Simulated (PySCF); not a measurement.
# MP2/STO-3G run of GeO (SMILES [O]=[Ge])

Aim: the vertical ionisation energy of GeO at MP2/STO-3G, from 2 runs. 

Program for the calculation: PySCF 2.14.0.

13 further runs of the same task are left out: 6 that didn't finish, 7 set aside as unsound or not needed.

### 1 The structure to begin with

GeO has 2 atoms, charge 0, and is taken as a singlet. SMILES: `[O]=[Ge]`. The shape comes from GFN2-xTB, which is rough for such elements, and wasn't checked as a minimum.

Bond lengths: O1–Ge2 1.576 Å.

### 2 A single-point energy at MP2/STO-3G

Contents of job.py:

```python
from pyscf import gto, mp

system = gto.Mole()
system.atom = [
    ('O', (0.000000, 0.000000, 0.000000)),
    ('Ge', (0.000000, 0.000000, 1.576490)),
]
system.verbose = 3
system.charge = 0
system.basis = 'sto-3g'
system.max_memory = 1860
system.build()

mf = system.RHF()
mf.conv_tol = 1e-10
mf.kernel()
if not mf.converged:
    mf = mf.newton().run(mf.mo_coeff, mf.mo_occ)

pt = mp.MP2(mf, frozen=10).run()
energy = pt.e_tot
print('Final energy', energy)
```

Started as:

```console
OMP_NUM_THREADS=1 python job.py
```

Log:

```text
converged SCF energy = -2125.55931224429
E(RMP2) = -2125.71197002227  E_corr = -0.152657777987161
E(SCS-RMP2) = -2125.70610229991  E_corr = -0.14679005562056
Final energy -2125.711970022273
```

It took 0.58 s on 1 thread of Intel Xeon Platinum 8488C (Sapphire Rapids), shared host; peak memory 0.12 GiB.

### 3 The doublet cation

Contents of calc.py:

```python
from pyscf import gto, mp

molecule = gto.M(
    atom='O 0.000000 0.000000 0.000000; Ge 0.000000 0.000000 1.576490',
    verbose=3,
    basis='sto-3g',
    max_memory=1860,
    spin=1,
    charge=1,
)

mf = molecule.UHF()
mf.conv_tol = 1e-10
mf.kernel()
if not mf.converged:
    mf = mf.newton().run(mf.mo_coeff, mf.mo_occ)

pt = mp.MP2(mf, frozen=10).run()
etot = pt.e_tot
print('E(%s) = %.9f' % ('MP2', etot))
```

Started as:

```console
OMP_NUM_THREADS=1 python calc.py
```

Log:

```text
converged SCF energy = -2125.32532568701  <S^2> = 0.80187131  2S+1 = 2.0512156
E(UMP2) = -2125.40836432969  E_corr = -0.0830386426728706
E(SCS-UMP2) = -2125.40510164889  E_corr = -0.0797759618767647
E(MP2) = -2125.408364330
```

Run time: 0.62 s. Hardware: 1 thread of Intel Xeon Platinum 8488C (Sapphire Rapids), shared host; peak memory 0.12 GiB.

### 4 Results

Level: MP2/STO-3G, 10 core orbitals frozen.

| quantity | value |
| --- | --- |
| singlet GeO: total energy | -2125.71197 Eh |
| singlet GeO: dipole moment (Hartree–Fock density) | 1.43 D |
| singlet GeO: HOMO energy (Hartree–Fock orbitals) | -7.74 eV |
| singlet GeO: LUMO energy (Hartree–Fock orbitals) | 6.52 eV |
| singlet GeO: HOMO–LUMO gap (Hartree–Fock orbitals) | 14.26 eV |
| singlet GeO: correlation energy (10 core orbitals frozen) | -152.7 mEh |
| doublet cation: total energy | -2125.40836 Eh |
| doublet cation: HOMO energy (Hartree–Fock orbitals) (highest over α and β) | -18.29 eV |
| doublet cation: LUMO energy (Hartree–Fock orbitals) (lowest over α and β) | -4.53 eV |
| doublet cation: correlation energy (10 core orbitals frozen) | -83.0 mEh |
| doublet cation: ⟨S²⟩ of the reference determinant | 0.802 |
| vertical ionisation energy (to the doublet cation) | 8.262 eV |

**Reading.** Removing an electron at fixed nuclei costs 8.26 eV (191 kcal/mol). In a minimal basis such a difference can be off by several eV, whatever the method.
